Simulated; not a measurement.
# CH4OSn: energy of protonation at one site from a Python script

Aim: the energy of protonation at one site, for CH4OSn, run from a script.

Program: the Python package of the program. Level of theory: r2SCAN/def2-SVP. These are calculated values, not measurements.

## (1) Starting point

Bond lengths: C1–O2 1.310 Å, C1–Sn3 2.070 Å, O2–Sn3 2.033 Å, C1–H4 1.106 Å, C1–H5 1.162 Å, Sn3–H6 1.761 Å, Sn3–H7 1.804 Å. Angles: C1–O2–Sn3 72.9°, O2–C1–Sn3 69.8°, O2–C1–H4 115.5°, O2–C1–H5 111.8°, Sn3–C1–H4 115.4°, Sn3–C1–H5 114.6°, H4–C1–H5 119.6°, C1–Sn3–O2 37.2°, C1–Sn3–H6 120.6°, C1–Sn3–H7 117.0°, O2–Sn3–H6 108.2°, O2–Sn3–H7 107.1°, H6–Sn3–H7 119.9°.

The script holds or builds the structure itself.

## (2) The code

Input file pa_ch4osn.py:

```python
"""Proton affinity of CH4OSn at one site."""

import dft
import numpy as np

geometry = (
    dft.Crystal.molecule()
    .atom("C", [-0.7509, -0.4635, -0.6109])
    .atom("O", [-0.3398, -1.0989, 0.4585])
    .atom("Sn", [0.704, 0.6431, 0.3614])
    .atom("H", [-0.4437, -0.9075, -1.5759])
    .atom("H", [-1.8325, -0.0588, -0.4838])
    .atom("H", [0.3012, 1.6049, 1.7802])
    .atom("H", [2.423, 0.2128, 0.0248])
)

setup = geometry.calculation().basis(gaussian="def2-SVP").functional("r2SCAN")
symbols = [site.symbol for site in geometry.cartesian_sites]
start = np.array([site.position_ang for site in geometry.cartesian_sites], dtype=float)
summary = setup.relax(force_tolerance=0.01, max_steps=100).run(threads=1, pin="off").report
end = np.array(summary["positions_ang"])

# put the proton on the side away from the neighbours, slightly off axis
away = sum((end[1] - end[j]) / np.linalg.norm(end[1] - end[j]) for j in [0, 2]) + np.array([0.15, 0.1, -0.2])
proton = end[1] + 1.0 * away / np.linalg.norm(away)
acid = dft.Crystal.molecule()
for symbol, place in zip(symbols, end):
    acid = acid.atom(symbol, place.tolist())
acid = acid.atom("H", proton.tolist())
protonated = acid.calculation()
protonated = protonated.basis(gaussian="def2-SVP").functional("r2SCAN")
protonated = protonated.charge(1).relax(force_tolerance=0.01, max_steps=80)
after = protonated.run(threads=1, pin="off").report
xyz = np.array(after["positions_ang"])
reach = np.linalg.norm(xyz[:-1] - xyz[-1], axis=1)
print(f"base {summary['free_energy_ev']:.5f} eV, protonated {after['free_energy_ev']:.5f} eV")
print(f"the proton ends {reach.min():.3f} A from {symbols[reach.argmin()]}{reach.argmin()}")
print(f"electronic proton affinity {23.060548 * (summary['free_energy_ev'] - after['free_energy_ev']):.1f} kcal/mol")
```

## (3) What the engine is handed

The engine receives this input (first run):

```yaml
crystal:
  periodic: [false, false, false]
  atoms:
    - { symbol: C, position_ang: [-0.7509, -0.4635, -0.6109] }
    - { symbol: O, position_ang: [-0.3398, -1.0989, 0.4585] }
    - { symbol: Sn, position_ang: [0.704, 0.6431, 0.3614] }
    - { symbol: H, position_ang: [-0.4437, -0.9075, -1.5759] }
    - { symbol: H, position_ang: [-1.8325, -0.0588, -0.4838] }
    - { symbol: H, position_ang: [0.3012, 1.6049, 1.7802] }
    - { symbol: H, position_ang: [2.423, 0.2128, 0.0248] }
basis:
  gaussian:
    orbitals: def2-SVP
hamiltonian:
  xc: r2scan
relax:
  f_tol: 0.01
  max_steps: 100
```

## (4) Running it

The run is started by

```console
$ python pa_ch4osn.py
```

Output:

```text
base -8976.67068 eV, protonated -8985.98639 eV
the proton ends 0.975 A from O1
electronic proton affinity 214.8 kcal/mol
```

Wall time 1.7 min (1 thread of Arm Neoverse V2, shared host); peak memory 0.23 GiB.

## (5) Inputs of later runs

The engine's inputs for the other runs:

Run 2, against run 1:

```diff
@@ -4,7 +4,8 @@
-    - { symbol: C, position_ang: [-0.7509, -0.4635, -0.6109] }
-    - { symbol: O, position_ang: [-0.3398, -1.0989, 0.4585] }
-    - { symbol: Sn, position_ang: [0.704, 0.6431, 0.3614] }
-    - { symbol: H, position_ang: [-0.4437, -0.9075, -1.5759] }
-    - { symbol: H, position_ang: [-1.8325, -0.0588, -0.4838] }
-    - { symbol: H, position_ang: [0.3012, 1.6049, 1.7802] }
-    - { symbol: H, position_ang: [2.423, 0.2128, 0.0248] }
+    - { symbol: C, position_ang: [-0.8276124757926034, -0.5933010641774107, -0.5676030504099192] }
+    - { symbol: O, position_ang: [-0.2910147004596407, -1.0773152573874167, 0.4740736497638979] }
+    - { symbol: Sn, position_ang: [0.7726691122440312, 1.0058059133712614, 0.1234905087653897] }
+    - { symbol: H, position_ang: [-0.511403512364912, -0.9172928414336677, -1.5852091759775748] }
+    - { symbol: H, position_ang: [-1.8126320443951254, -0.07525096686269735, -0.5237556370173805] }
+    - { symbol: H, position_ang: [0.4287815408777003, 1.4011147079163326, 1.7819270289065088] }
+    - { symbol: H, position_ang: [2.3025120798905507, 0.1883395085735983, 0.2513766759690787] }
+    - { symbol: H, position_ang: [-0.2027794826289527, -1.9078162721417402, 1.024057841197079] }
@@ -15,0 +17 @@
+total_charge: 1.0
@@ -18 +20 @@
-  max_steps: 100
+  max_steps: 80
```

## (6) What the script built

Run 2 starts from these 8 atoms:

```xyz
8

C    -0.828   -0.593   -0.568
O    -0.291   -1.077    0.474
Sn    0.773    1.006    0.123
H    -0.511   -0.917   -1.585
H    -1.813   -0.075   -0.524
H     0.429    1.401    1.782
H     2.303    0.188    0.251
H    -0.203   -1.908    1.024
```

## (7) The engine's runs

One row for each of the 2 runs:

| run | system | relax.max_steps | energy (eV) | SCF cycles in all | CPU time (s) |
| --- | --- | --- | --- | --- | --- |
| 1 | CH4OSn | 100 | -8976.6707 | 109 | 41 |
| 2 | CH5OSn, charge +1 | 80 | -8985.9864 | 144 | 61 |

Totals carry meaning only in balanced differences at one level of theory.

## (8) How the relaxation of run 1 went

The steps of the relaxation:

```
step  energy from step 1 (eV)  largest force component (eV/Å)
   1                   0.0000                          2.9083
   2                  -0.3918                          0.9731
   3                  -0.4760                          0.5974
   4                  -0.5138                          0.9124
   5                  -0.5505                          0.6441
   6                  -0.5732                          0.6619
   7                  -0.5801                          0.0679
   8                  -0.5810                          0.0578
   9                  -0.5811                          0.0245
  10                  -0.5812                          0.0207
  11                  -0.5812                          0.0109
  12                  -0.5812                          0.0021
```

Step 1 is the start.

Before: Bond lengths: C1–O2 1.310 Å, C1–Sn3 2.070 Å, O2–Sn3 2.033 Å, C1–H4 1.106 Å, C1–H5 1.162 Å, Sn3–H6 1.761 Å, Sn3–H7 1.804 Å. Angles: C1–O2–Sn3 72.9°, O2–C1–Sn3 69.8°, O2–C1–H4 115.5°, O2–C1–H5 111.8°, Sn3–C1–H4 115.4°, Sn3–C1–H5 114.6°, H4–C1–H5 119.6°, C1–Sn3–O2 37.2°, C1–Sn3–H6 120.6°, C1–Sn3–H7 117.0°, O2–Sn3–H6 108.2°, O2–Sn3–H7 107.1°, H6–Sn3–H7 119.9°.

After: Bond lengths: C1–O2 1.268 Å, C1–Sn3 2.366 Å, O2–Sn3 2.365 Å, C1–H4 1.114 Å, C1–H5 1.114 Å, Sn3–H6 1.739 Å, Sn3–H7 1.739 Å. Angles: C1–O2–Sn3 74.5°, O2–C1–Sn3 74.4°, O2–C1–H4 121.3°, O2–C1–H5 121.3°, Sn3–C1–H4 105.8°, Sn3–C1–H5 105.8°, H4–C1–H5 115.0°, C1–Sn3–O2 31.1°, C1–Sn3–H6 107.4°, C1–Sn3–H7 107.4°, O2–Sn3–H6 88.3°, O2–Sn3–H7 88.3°, H6–Sn3–H7 102.2°.

## (9) The relaxation of run 2, step by step

Relaxation path:

| step | E - E(step 1) (eV) | largest force component (eV/Å) |
| --- | --- | --- |
| 1 | 0.0000 | 4.8957 |
| 2 | -0.5621 | 3.4120 |
| 3 | -0.8267 | 2.3574 |
| 4 | -1.0543 | 1.0159 |
| 5 | -1.1376 | 0.2887 |
| 6 | -1.1721 | 0.2751 |
| 7 | -1.1813 | 0.9514 |
| 8 | -1.1966 | 0.4518 |
| 9 | -1.2045 | 0.1180 |
| 10 | -1.2029 | 0.1707 |
| 11 | -1.2078 | 0.0579 |
| 12 | -1.2086 | 0.0448 |
| 13 | -1.2088 | 0.0319 |
| 14 | -1.2091 | 0.0325 |
| 15 | -1.2091 | 0.0121 |
| 16 | -1.2091 | 0.0099 |

Step 1 is the start. Step 10 was tried and not accepted.

Before: Bond lengths: C1–O2 1.268 Å, C1–Sn3 2.366 Å, O2–Sn3 2.365 Å, C1–H4 1.114 Å, C1–H5 1.114 Å, Sn3–H6 1.739 Å, Sn3–H7 1.739 Å, O2–H8 1.000 Å. Angles (14 of 15 angles, heavy atoms first): C1–O2–Sn3 74.5°, O2–C1–Sn3 74.4°, C1–Sn3–O2 31.1°, C1–O2–H8 143.7°, Sn3–O2–H8 140.7°, O2–C1–H4 121.3°, O2–C1–H5 121.3°, Sn3–C1–H4 105.8°, Sn3–C1–H5 105.8°, C1–Sn3–H6 107.4°, C1–Sn3–H7 107.4°, O2–Sn3–H6 88.3°, O2–Sn3–H7 88.3°, H4–C1–H5 115.0°.

After: Bond lengths: C1–O2 1.448 Å, C1–Sn3 2.140 Å, O2–Sn3 2.322 Å, C1–H4 1.098 Å, C1–H5 1.097 Å, Sn3–H6 1.694 Å, Sn3–H7 1.697 Å, O2–H8 0.975 Å. Angles (14 of 15 angles, heavy atoms first): C1–O2–Sn3 64.4°, O2–C1–Sn3 78.0°, C1–Sn3–O2 37.6°, C1–O2–H8 112.5°, Sn3–O2–H8 124.7°, O2–C1–H4 114.5°, O2–C1–H5 111.0°, Sn3–C1–H4 117.5°, Sn3–C1–H5 117.1°, C1–Sn3–H6 118.2°, C1–Sn3–H7 115.6°, O2–Sn3–H6 104.0°, O2–Sn3–H7 104.3°, H4–C1–H5 113.7°.

## (10) What came out

| quantity | value |
| --- | --- |
| electronic proton affinity | 214.8 kcal/mol |
| runs compared | 2 |
| moves of the relaxation of run 1 | 11 |
| energy gained in run 1 | 0.581 eV |
| last largest force component of run 1 | 0.0021 eV/Å |
| moves of the relaxation of run 2 | 14 |
| energy gained in run 2 | 1.209 eV |
| last largest force component of run 2 | 0.0099 eV/Å |

**Reading.** Run 1: After 11 moves the largest shift is 0.439 Å, of atom 3 (Sn). Run 2: The relaxation took 14 moves; the largest shift is 0.492 Å, of atom 8 (H). The proton is put on one chosen atom, which needn't be the most basic site, so the molecule's proton affinity can be higher; the ends are stationary points, not checked by frequencies, and zero-point and thermal terms count only where printed. def2 sets replace the cores of elements past krypton by effective core potentials.
